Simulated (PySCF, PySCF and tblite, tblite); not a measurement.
# furfurylamine (C₅H₇NO): a path driven as pyramidal inversion, and NMR exchange, part 2 of 2

PySCF and tblite. Atoms count from 0. Earlier steps stand in the parts before.

## Step 8: Shieldings, saddle of leg 1: PBE0/pcSseg-1

Job settings and geometry (Å):

```
{"job": {"kind": "nmr", "xc": "PBE0", "basis": "pcSseg-1", "pop": false}, "charge": 0, "multiplicity": 1}
N     -2.210212    -0.012741     0.653793
C     -1.453313    -0.043976    -0.565224
C      0.028945     0.015821    -0.313094
C      0.926207    -0.942881     0.058142
C      2.170910    -0.285643     0.215555
C      1.937142     1.022860    -0.067981
O      0.645952     1.214868    -0.386539
H     -2.654265    -0.833540     1.001883
H     -2.400427     0.860249     1.097240
H     -1.719852     0.806196    -1.206400
H     -1.681312    -0.968236    -1.102002
H      0.726974    -1.985655     0.197688
H      3.103981    -0.728492     0.498396
H      2.579269     1.881172    -0.081458
```

What it wrote:

```text
coarse grid: 11920 points
cycle   1  E = -324.1598523580  dE =  1.314e+00  |g| = 5.186e-01  |ddm| = 3.478e+00
cycle   2  E = -324.1383045756  dE =  2.155e-02  |g| = 6.355e-01  |ddm| = 9.354e-01
cycle   3  E = -324.2179732705  dE = -7.967e-02  |g| = 6.615e-02  |ddm| = 4.856e-01
cycle   4  E = -324.2186977703  dE = -7.245e-04  |g| = 3.017e-02  |ddm| = 6.254e-02
cycle   5  E = -324.2188644783  dE = -1.667e-04  |g| = 9.632e-03  |ddm| = 2.647e-02
cycle   6  E = -324.2188801305  dE = -1.565e-05  |g| = 4.303e-03  |ddm| = 1.139e-02
cycle   7  E = -324.2188843587  dE = -4.228e-06  |g| = 7.229e-04  |ddm| = 3.913e-03
final grid: 115848 points
cycle   8  E = -324.2683104909  dE = -2.682e-05  |g| = 1.128e-02  |ddm| = 3.218e-02
cycle   9  E = -324.2682803155  dE =  3.018e-05  |g| = 1.723e-02  |ddm| = 1.851e-02
cycle  10  E = -324.2683342522  dE = -5.394e-05  |g| = 2.245e-03  |ddm| = 1.144e-02
cycle  11  E = -324.2683353895  dE = -1.137e-06  |g| = 3.125e-04  |ddm| = 2.075e-03
cycle  12  E = -324.2683354073  dE = -1.784e-08  |g| = 1.533e-04  |ddm| = 3.751e-04
cycle  13  E = -324.2683354131  dE = -5.785e-09  |g| = 2.510e-05  |ddm| = 1.388e-04
cycle  14  E = -324.2683354132  dE = -1.027e-10  |g| = 1.469e-05  |ddm| = 3.384e-05
converged SCF energy = -324.2683354132

GIAO shielding tensors (ppm)
atom      isotropic    diamagn.    paramagn.     s11        s22        s33       span
  0 N      246.189     316.450     -70.261    196.310    254.328    287.929     91.618
  1 C      143.960     239.375     -95.415    119.374    150.580    161.926     42.552
  2 C       19.502     257.949    -238.447    -63.884     23.180     99.211    163.095
  3 C       75.522     253.423    -177.901     -4.351     70.022    160.894    165.245
  4 C       68.804     256.661    -187.858    -20.257     66.092    160.577    180.834
  5 C       43.759     250.941    -207.181    -32.567     55.758    108.086    140.652
  6 O       30.923     398.152    -367.229   -100.820    -44.797    238.385    339.205
  7 H       30.658      30.949      -0.291     23.434     27.010     41.531     18.097
  8 H       31.087      31.136      -0.050     23.188     28.666     41.407     18.219
  9 H       27.462      27.743      -0.282     22.030     27.927     32.428     10.398
 10 H       27.740      28.531      -0.791     22.715     28.099     32.405      9.690
 11 H       25.342      33.453      -8.111     22.871     25.347     27.808      4.936
 12 H       25.076      31.245      -6.169     23.325     25.724     26.178      2.853
 13 H       24.427      29.962      -5.535     21.466     25.481     26.334      4.867
```

It took 24 s on 1 thread of Arm Neoverse N1, shared host; peak memory 0.75 GiB.

This run: HOMO -6.00 eV, LUMO 0.53 eV; dipole 0.89 D.

## Step 9: Shieldings, end: PBE0/pcSseg-1

Job settings and geometry (Å):

```
{"job": {"kind": "nmr", "xc": "PBE0", "basis": "pcSseg-1", "pop": false}, "charge": 0, "multiplicity": 1}
N     -2.154458    -0.167652     0.751314
C     -1.440720    -0.154905    -0.522866
C      0.027508    -0.033973    -0.280814
C      0.974229    -0.959485     0.044216
C      2.191842    -0.249820     0.184405
C      1.893967     1.052670    -0.063852
O      0.587309     1.194376    -0.344157
H     -3.153707    -0.237245     0.592709
H     -1.977729     0.693699     1.257948
H     -1.748211     0.669518    -1.188056
H     -1.646951    -1.104467    -1.024107
H      0.820831    -2.011204     0.168380
H      3.150589    -0.655942     0.433903
H      2.496623     1.939067    -0.076238
```

What it wrote:

```text
coarse grid: 11920 points
cycle   1  E = -324.1690648252  dE =  1.281e+00  |g| = 5.112e-01  |ddm| = 3.462e+00
cycle   2  E = -324.1498457477  dE =  1.922e-02  |g| = 6.171e-01  |ddm| = 8.639e-01
cycle   3  E = -324.2258233721  dE = -7.598e-02  |g| = 6.709e-02  |ddm| = 4.416e-01
cycle   4  E = -324.2266204370  dE = -7.971e-04  |g| = 2.590e-02  |ddm| = 6.332e-02
cycle   5  E = -324.2267551330  dE = -1.347e-04  |g| = 7.265e-03  |ddm| = 2.327e-02
cycle   6  E = -324.2267622115  dE = -7.079e-06  |g| = 4.016e-03  |ddm| = 8.036e-03
cycle   7  E = -324.2267656032  dE = -3.392e-06  |g| = 6.599e-04  |ddm| = 3.478e-03
final grid: 115848 points
cycle   8  E = -324.2756251986  dE = -2.826e-05  |g| = 1.107e-02  |ddm| = 3.182e-02
cycle   9  E = -324.2755958055  dE =  2.939e-05  |g| = 1.695e-02  |ddm| = 1.737e-02
cycle  10  E = -324.2756483192  dE = -5.251e-05  |g| = 2.247e-03  |ddm| = 1.100e-02
cycle  11  E = -324.2756494583  dE = -1.139e-06  |g| = 3.183e-04  |ddm| = 2.067e-03
cycle  12  E = -324.2756494770  dE = -1.873e-08  |g| = 1.540e-04  |ddm| = 3.682e-04
cycle  13  E = -324.2756494829  dE = -5.849e-09  |g| = 2.522e-05  |ddm| = 1.396e-04
cycle  14  E = -324.2756494830  dE = -1.060e-10  |g| = 1.515e-05  |ddm| = 3.551e-05
converged SCF energy = -324.2756494830

GIAO shielding tensors (ppm)
atom      isotropic    diamagn.    paramagn.     s11        s22        s33       span
  0 N      227.050     312.503     -85.453    186.481    231.605    263.064     76.583
  1 C      141.809     241.850    -100.041    127.224    139.706    158.497     31.273
  2 C       24.550     256.469    -231.920    -54.245     28.822     99.072    153.317
  3 C       70.889     252.623    -181.733    -13.214     65.773    160.109    173.322
  4 C       68.623     256.810    -188.187    -19.790     65.078    160.579    180.369
  5 C       41.782     250.735    -208.953    -34.508     51.616    108.238    142.746
  6 O       28.159     398.085    -369.925   -103.592    -49.222    237.293    340.885
  7 H       30.980      28.857       2.124     24.098     26.939     41.905     17.807
  8 H       31.336      31.115       0.222     24.282     30.799     38.929     14.647
  9 H       27.322      28.817      -1.496     22.793     26.688     32.484      9.690
 10 H       27.765      28.889      -1.124     23.846     26.872     32.577      8.731
 11 H       25.012      32.899      -7.886     22.528     24.953     27.555      5.026
 12 H       25.031      31.050      -6.019     23.249     25.669     26.175      2.927
 13 H       24.317      29.873      -5.556     21.410     25.341     26.198      4.788
```

Run time: 24 s. Hardware: 1 thread of Arm Neoverse N1, shared host; peak memory 0.75 GiB.

Key values: HOMO -6.41 eV, LUMO 0.32 eV; dipole 0.86 D.

## Step 10: Barriers, rates and exchange

Job settings and geometry (Å):

```
{"job": {"smiles": "NCc1ccco1", "charge": 0, "mult": 1, "motion": "inversion", "what": "nitrogen", "atoms": [0], "drives": [{"terms": [["t", [8, 1, 7, 0], 0.3333333333333333], ["t", [1, 7, 8, 0], 0.3333333333333333], ["t", [7, 8, 1, 0], 0.3333333333333333]], "neg": true, "n": 8}], "study": "path", "level": {"kind": "nmr", "xc": "PBE0", "basis": "pcSseg-1"}, "fields": [200, 300, 400], "first": 1, "seed": 199, "refine": {"xc": "PBE0", "basis": "def2-SVP"}, "kind": "path"}, "charge": 0, "multiplicity": 1}
N     -2.337730     0.026111     0.547603
C     -1.492402    -0.068717    -0.637033
C     -0.024653     0.001946    -0.343258
C      0.873659    -0.960527     0.017315
C      2.103046    -0.293955     0.243313
C      1.859933     1.022655     0.010290
O      0.576811     1.212671    -0.341327
H     -2.114430    -0.722445     1.195573
H     -2.169254     0.906143     1.024587
H     -1.764684     0.752496    -1.304664
H     -1.718233    -1.017206    -1.130623
H      0.685978    -2.011570     0.102635
H      3.032332    -0.737409     0.536737
H      2.488948     1.889333     0.056686
```

What it wrote:

```text
stationary points (kcal/mol above the start)
  n  kind          group   xTB      DFT    lowest mode
  0  minimum      C1       0.00     0.00      32.1
  1  saddle       C1       6.72     6.23    -748.7
  2  minimum      C1       1.82     1.61      11.5

GFN2-xTB energies: T/K, barrier G, reaction G (kcal/mol), k forward, k back (1/s)
 150.00     5.12     1.48   1.09e+05   1.59e+07
 200.00     5.04     1.43    1.3e+07   4.73e+08
 250.00     4.96     1.37    2.4e+08   3.79e+09
 298.15     4.89     1.32   1.62e+09   1.49e+10
 350.00     4.82     1.25   7.15e+09   4.34e+10
 400.00     4.76     1.20    2.1e+10   9.45e+10
 500.00     4.65     1.08   9.65e+10   2.85e+11

PBE0/pcSseg-1 + D3(BJ) energies: T/K, barrier G, reaction G (kcal/mol), k forward, k back (1/s)
 150.00     4.62     1.27   5.76e+05   4.14e+07
 200.00     4.54     1.22   4.52e+07    9.7e+08
 250.00     4.47     1.16   6.49e+08   6.73e+09
 298.15     4.40     1.11   3.73e+09   2.41e+10
 350.00     4.32     1.04   1.46e+10   6.54e+10
 400.00     4.26     0.99   3.91e+10   1.35e+11
 500.00     4.16     0.87   1.59e+11    3.8e+11
```

Barriers by level (kcal/mol; entropies in cal/(mol K)). Zero-point and thermal terms come from xTB in every row. ΔG‡ leaves symmetry out; the rate counts one path; effective ΔG‡, where given, is the barrier that would give that rate by Eyring's equation alone:

| level | ΔE‡ | with zero-point | ΔH‡ | ΔS‡ | ΔG‡ (298 K) | ΔE of reaction | k at 298 K (1/s) | effective ΔG‡ |
| --- | --- | --- | --- | --- | --- | --- | --- | --- |
| GFN2-xTB | 6.72 | 5.29 | 5.49 | 2.0 | 4.89 | 1.82 | 1.6e+09 | 4.89 |
| PBE0/pcSseg-1 + D3(BJ) | 6.23 | 4.79 | 4.99 | 2.0 | 4.40 | 1.61 | 3.7e+09 | 4.40 |

Sites that the driver pairs across this motion, and where their lines would merge (no couplings; faster rotations, inversion at nitrogen or exchange between molecules can average them sooner):

| nucleus | sites: shielding (ppm) | proton frequency (MHz) | spread (Hz) | coalescence (K) | lines at 298 K |
| --- | --- | --- | --- | --- | --- |
| 15N | N0: 213.9; N0 (end): 227.1 | 400 | 535 | not given | – |
| 13C | C3: 75.2; C3 (end): 70.9 | 400 | 435 | not given | – |
| 13C | C2: 20.5; C2 (end): 24.6 | 400 | 409 | not given | – |
| 1H | H8: 30.69; H8 (end): 31.34 | 400 | 258 | not given | – |
| 17O | O6: 32.2; O6 (end): 28.2 | 400 | 220 | not given | – |
| 1H | H9: 27.77; H9 (end): 27.32 | 400 | 180 | not given | – |
| 1H | H11: 25.31; H11 (end): 25.01 | 400 | 120 | not given | – |
| 1H | H7: 31.20; H7 (end): 30.98 | 400 | 88 | not given | – |

A dash: the driver gave no coalescence for this row (it judged the minor form too scarce).

Rows that set an atom against itself at the end compare its shielding in the two forms.

Lines of quadrupolar nuclei are broad, so their coalescence could hardly be seen.

## Step 11: Summary of results

The summary covers parts 1 to 2.

| quantity | value |
| --- | --- |
| barrier (PBE0/pcSseg-1 + D3(BJ)) | ΔE‡ 6.2, ΔG‡(298 K) 4.4 kcal/mol |
| barrier (GFN2-xTB) | ΔE‡ 6.7 kcal/mol |
| rate at 298 K | 3.7e+09 s⁻¹ |
| end of the path | 1.6 kcal/mol from the start |

In words: The barrier is 6.2 kcal/mol at the DFT level (xTB: 6.7); with thermal terms and the count of paths the DFT value gives a rate of 3.7e+09 s⁻¹ at 298 K. An error of 1.4 kcal/mol changes that rate tenfold. 
